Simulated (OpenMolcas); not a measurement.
# ZnH2S (SMILES [SH][ZnH]): CPF/Ahlrichs_VDZ, part 2 of 2

OpenMolcas 26.06.

## (3) The distorted shape at the same level

job.input reads:

```
* H2SZn CPF
&GATEWAY
Coord
4
angstrom
S       -0.086772      -1.444053       0.335270
Zn      -0.332685       0.563212      -0.415338
H        1.006988      -1.157075       1.040196
H       -0.560079       1.946042      -0.922037
Basis=Ahlrichs_VDZ
Group=NoSym
&SEWARD
&SCF
PrOrbitals=1 2
&MOTRA
Frozen=10
&GUGA
Electrons=28
Spin=1
Inactive=14
Active=0
CIAll=1
&CPF
CPF
```

The run is started by

```
$ export MOLCAS_MEM=1860
$ pymolcas job.input > job.log
```

The log of the run:

```text
--- Start Module: gateway ---

                                              &GATEWAY

                       available to each process: 1.9 GB of memory, 1 thread

++    Symmetry information:
      ---------------------

                    Character Table for C1

                             E
                    a        1  x, y, xy, Rz, z, xz, Ry, yz, Rx, I
--

++    Basis set information:
      ----------------------

      Basis set label: S.AHLRICHS_VDZ.........

      Electronic valence basis set:
      ------------------
      Associated Effective Charge  16.000000 au
      Associated Actual Charge     16.000000 au
      Nuclear Model: Point charge

      Shell  nPrim  nBasis  Cartesian Spherical Contaminant
         s      10       4        X
         p       7       3        X

      Basis set label: ZN.AHLRICHS_VDZ.........

      Electronic valence basis set:
      ------------------
      Associated Effective Charge  30.000000 au
      Associated Actual Charge     30.000000 au
      Nuclear Model: Point charge

      Shell  nPrim  nBasis  Cartesian Spherical Contaminant
         s      14       5        X
         p       8       2        X
         d       5       2                 X

      Basis set label: H.AHLRICHS_VDZ.........

      Electronic valence basis set:
      ------------------
      Associated Effective Charge   1.000000 au
      Associated Actual Charge      1.000000 au
      Nuclear Model: Point charge

      Shell  nPrim  nBasis  Cartesian Spherical Contaminant
         s       4       2        X
--

++    Molecular structure info:
      -------------------------

                    ************************************************
                    **** Cartesian Coordinates / bohr, angstrom ****
                    ************************************************

     Center  Label                x              y              z                     x              y              z
        1      S1              -0.163975      -2.728865       0.633568             -0.086772      -1.444053       0.335270
        2      ZN2             -0.628684       1.064316      -0.784875             -0.332685       0.563212      -0.415338
        3      H3               1.902932      -2.186555       1.965686              1.006988      -1.157075       1.040196
        4      H4              -1.058396       3.677486      -1.742397             -0.560079       1.946042      -0.922037

                    ***************************************
                    *    InterNuclear Distances / bohr    *
                    ***************************************

               1 S1            2 ZN2           3 H3            4 H4
    1 S1       0.000000
    2 ZN2      4.076292        0.000000
    3 H3       2.518083        4.954071        0.000000
    4 H4       6.891048        2.816054        7.543628        0.000000

                    *******************************************
                    *    InterNuclear Distances / angstrom    *
                    *******************************************

               1 S1            2 ZN2           3 H3            4 H4
    1 S1       0.000000
    2 ZN2      2.157081        0.000000
    3 H3       1.332512        2.621582        0.000000
    4 H4       3.646585        1.490192        3.991916        0.000000
--

            Nuclear Potential Energy            143.27135554 au

--- Stop Module: gateway /rc=_RC_ALL_IS_WELL_ ---

--- Start Module: seward ---

                                              &SEWARD

                       available to each process: 1.9 GB of memory, 1 thread

               SEWARD will generate:
                  Multipole Moment integrals up to order  2
                  Kinetic Energy integrals
                  Nuclear Attraction integrals (point charge)
                  One-Electron Hamiltonian integrals
                  Velocity integrals
                  Orbital angular momentum around ( -0.4553  -0.1808  -0.3033 )
                  Velocity quadrupole around ( -0.4553  -0.1808  -0.3033 )
                  Two-Electron Repulsion integrals

                   Integrals are discarded if absolute value <: 1.00E-14
                   Integral cutoff threshold is set to       <: 1.00E-16

            Nuclear Potential Energy            143.27135554 au

      Basis set specifications :
      Symmetry species         a
      Basis functions           38

--- Stop Module: seward /rc=_RC_ALL_IS_WELL_ ---

--- Start Module: scf ---

                                                &SCF

                       available to each process: 1.9 GB of memory, 1 thread

++    Input section:
      --------------

      Header of the integral files:

      Cartesian coordinates in angstrom:
      -----------------------------------------------------
      No.  Label        X            Y            Z
      -----------------------------------------------------
       1   S1        -0.08677200  -1.44405300   0.33527000
       2   ZN2       -0.33268500   0.56321200  -0.41533800
       3   H3         1.00698800  -1.15707500   1.04019600
       4   H4        -0.56007900   1.94604200  -0.92203700
      -----------------------------------------------------
      Nuclear repulsion energy =  143.27135554
--

++    Orbital specifications:
      -----------------------

      Symmetry species               1
                                     a
      Frozen orbitals                0
      Occupied orbitals             24
      Secondary orbitals            14
      Deleted orbitals               0
      Total number of orbitals      38
      Number of basis functions     38
--

[... 25 lines left out ...]
++ Convergence information
                                   SCF        iterations: Energy and convergence statistics
[... 17 lines left out ...]
       Convergence after  10 Iterations
[... 3 lines left out ...]
 *                                             SCF/KS-DFT Program, Final results                                             *
 *                                                       Final Results                                                       *
[... 74 lines left out ...]
      Dipole Moment (debye):
[... 19 lines left out ...]
      *** WARNING: Default frozen orbitals is overwritten by user input.
[... 16 lines left out ...]
      Nuclear repulsion energy =  143.27135554
[... 102 lines left out ...]
      Nuclear repulsion energy =  143.27135554
[... 3 lines left out ...]
      ONE-ELECTRON BASIS:
      ----------------------------

      Symmetry species                                   1

      Orbitals pre-frozen in MOTRA              10      10
      Orbitals used by this program             28      28
      Pre-deleted in MOTRA                       0       0
      Sum: No. of basis functions               38      38

      ORBITAL SPECIFICATION:
      -------------------------------

      Orbitals frozen here                       0       0
      Inactive orbitals                         14      14
      Active orbitals                            0       0
      Additional valence orbitals                0       0
      Virtual orbitals                          14      14
      Orbitals deleted here                      0       0
      Sum: Total no. of orbitals                28      28

      WAVE FUNCTION SPECIFICATION:
      ----------------------------

      Number of electrons in CI                 28
      Internal orbitals in CI                   14
      External orbitals in CI                   14
      Number of irreps                           1
      Spin quantum number                      0.0
      State symmetry                             1

      REFERENCE STATE:
      ------------------------------

      Number of reference states                 1
      One closed shell reference state

      OPTIONS:
      --------

      Print parameter                            5
      Pulay diagonalization
      First order interacting space

      INTERNAL CONFIGURATIONS

      NUMBER OF VALENCE STATES               1
      NUMBER OF DOUBLET COUPLED SINGLES     14
      NUMBER OF TRIPLET COUPLED DOUBLES     91
      NUMBER OF SINGLET COUPLED DOUBLES    105

      FULL-SPACE CONFIGURATIONS (FORMAL)

      NUMBER OF VALENCE STATES               1
      NUMBER OF DOUBLET COUPLED SINGLES    196
      NUMBER OF TRIPLET COUPLED DOUBLES   8281
      NUMBER OF SINGLET COUPLED DOUBLES  11025

      FULL-SPACE CONFIGURATIONS (REAL)

      NUMBER OF VALENCE STATES               1
      NUMBER OF DOUBLET COUPLED SINGLES    196
      NUMBER OF TRIPLET COUPLED DOUBLES   8281
      NUMBER OF SINGLET COUPLED DOUBLES  11025

      FORMAL NUMBER OF CONFIGURATIONS   19503
        REAL NUMBER OF CONFIGURATIONS   19503
  NUMBER OF TWO-ELECTRON INTEGRALS:                82621

      STATISTICS FOR INTEGRALS, FIRST ENTRY 10**3-10**4

               0         0         0        36       510
            3741     14415     26974     25121      9879
            1747       178        20         0         0
               0         0         0         0         0

      REFERENCE ENERGY    -2176.06250439
  ITER      TOTAL ENERGY          CORR ENERGY           DECREASE
   1       -2176.06250439           0.00000000       -2176.06250439
   2       -2176.25335807          -0.19085368          -0.19085368
   3       -2176.27381783          -0.21131344          -0.02045976
[... 5 lines of this table left out ...]
   9       -2176.28210634          -0.21960195          -0.00000063

     CALCULATION CONVERGED

     FINAL CPF ENERGY        -2176.28210634
     FINAL CORRELATION ENERGY   -0.21960195  REFERENCE ENERGY   -2176.06250439
     SUM OF SQUARED CPX(BAR)    0.0811

     FIRST ORDER RELATIVISTIC CORRECTIONS
     MASS-VELOCITY               0.00000000
     1-EL DARWIN CONTACT         0.00000000
     TOTAL REL. CORRECTION       0.00000000
     TOTAL REL. ENERGY       -2176.28210634

      PRINTOUT OF CI-COEFFICIENTS LARGER THAN      0.05

      WAVE FUNCTION NOT NORMALIZED

      CONFIGURATION      1   COEFFICIENT  1.000000   REFERENCE

      ORBITALS       0  0  1  2  3  4  5  6  7  8  9 10 11 12 13 14
      OCCUPATION     0  0  2  2  2  2  2  2  2  2  2  2  2  2  2  2
      SPIN-COUPLING  0  0  3  3  3  3  3  3  3  3  3  3  3  3  3  3
      SYMMETRY       0  0  1  1  1  1  1  1  1  1  1  1  1  1  1  1

++    Molecular orbitals:
      -------------------

      Title:  CPF natural orbitals

      Molecular orbitals for symmetry species 1: a

          Orbital            1         2         3         4         5         6         7         8         9        10
          Occ. No.          2.0000    2.0000    2.0000    2.0000    2.0000    2.0000    2.0000    2.0000    2.0000    2.0000

        1 S1     1s         0.0000    0.9943   -0.0000   -0.0000   -0.0000    0.0000    0.3075    0.0010    0.0047   -0.0000
[... 36 lines of this table left out ...]
       38 H4     *s        -0.0001   -0.0007    0.0001    0.0000   -0.0000   -0.0003   -0.0010   -0.0010    0.0009   -0.0000

          Orbital           11        12        13        14        15        16        17        18        19        20
          Occ. No.          1.9998    1.9998    1.9997    1.9996    1.9911    1.9907    1.9907    1.9907    1.9901    1.9888

        1 S1     1s         0.0000    0.0000   -0.0005   -0.0003   -0.0014   -0.0003    0.0019   -0.0163    0.0749   -0.0001
[... 36 lines of this table left out ...]
       38 H4     *s         0.0002    0.0000   -0.0023    0.0012    0.0015    0.0002   -0.0004    0.0059   -0.0156    0.0009

          Orbital           21        22        23        24        25        26        27        28        29        30
          Occ. No.          1.9882    1.9852    1.9678    1.9644    0.0401    0.0313    0.0105    0.0099    0.0098    0.0094

        1 S1     1s        -0.0082    0.0137    0.0016    0.0059   -0.0106    0.0260    0.0027    0.0197   -0.0436    0.0014
[... 36 lines of this table left out ...]
       38 H4     *s        -0.0075    0.0054    0.3127    0.3140   -0.0007    0.0499   -0.0751   -0.6788    0.3793   -0.1076

          Orbital           31        32        33        34        35        36        37        38
          Occ. No.          0.0093    0.0086    0.0084    0.0074    0.0044    0.0028    0.0009    0.0006

        1 S1     1s        -0.0001   -0.0494   -0.0038    0.0062   -0.0193   -0.0097   -0.0124   -0.0086
[... 36 lines of this table left out ...]
       38 H4     *s         0.0038   -0.4507   -0.0354   -0.4208   -0.0915   -1.0730   -0.1255   -1.4118
--

++    Molecular charges:
      ------------------

      Mulliken charges per centre and basis function type
      ---------------------------------------------------

                S1      ZN2     H3      H4
      1s       1.9995  2.0000  0.7518  0.7286
      2s       1.9914  1.9999  0.0000  0.0000
      2px      1.9790  2.0000  0.0000  0.0000
[... 23 lines of this table left out ...]
      N-E     -0.6948  1.0577  0.0697 -0.4326

      Total electronic charge=   48.000000

      Total            charge=    0.000000
--

++    Molecular properties:
      ---------------------

      Dipole Moment (debye):
      Origin of the operator (angstrom)=   -0.2409   -0.0957   -0.1605
                   X=  7.9555E-01               Y=  2.8556E+00               Z= -3.6293E-01           Total=  2.9865E+00
      Quadrupole Moment (debye*angstrom):
      Origin of the operator (angstrom)=   -0.2409   -0.0957   -0.1605
                  XX= -2.6869E+01              XY=  8.4266E-01              XZ=  1.2773E+00              YY= -4.1718E+01
                  YZ=  4.0099E+00              ZZ= -2.9058E+01
      In traceless form (debye*angstrom)
                  XX=  8.5197E+00              XY=  1.2640E+00              XZ=  1.9159E+00              YY= -1.3754E+01
                  YZ=  6.0149E+00              ZZ=  5.2347E+00
--

--- Stop Module: cpf /rc=_RC_ALL_IS_WELL_ ---

.##################.
.# Happy landing! #.
.##################.

    Timing: Wall=2.17 User=1.66 System=0.50
```

Wall time 2.4 s (1 thread of Arm Neoverse V1, shared host); peak memory 0.37 GiB.

## (4) What came out

The summary covers parts 1 to 2.

Level: CPF/Ahlrichs_VDZ, 10 core orbitals frozen.

| quantity | value |
| --- | --- |
| first shape: total energy | -2176.28432 Eh |
| first shape: dipole moment (mean-field density) | 2.96 D |
| first shape: HOMO energy (Hartree–Fock orbitals) | -9.73 eV |
| first shape: LUMO energy (Hartree–Fock orbitals) | 1.90 eV |
| first shape: HOMO–LUMO gap (Hartree–Fock orbitals) | 11.62 eV |
| first shape: correlation energy (10 core orbitals frozen) | -220.2 mEh |
| distorted shape: total energy | -2176.28211 Eh |
| distorted shape: dipole moment (mean-field density) | 3.04 D |
| distorted shape: HOMO energy (Hartree–Fock orbitals) | -9.71 eV |
| distorted shape: LUMO energy (Hartree–Fock orbitals) | 1.97 eV |
| distorted shape: HOMO–LUMO gap (Hartree–Fock orbitals) | 11.69 eV |
| distorted shape: correlation energy (10 core orbitals frozen) | -219.6 mEh |
| energy change with the atoms displaced | 0.060 eV |

In words: With the atoms displaced the energy rises by 0.06 eV (1.4 kcal/mol). The first shape isn't relaxed at this level, so the change isn't measured from a minimum. Mulliken charges (first shape) of the mean-field density run from -0.74 on S1 to +1.14 on Zn2; they depend strongly on the basis.
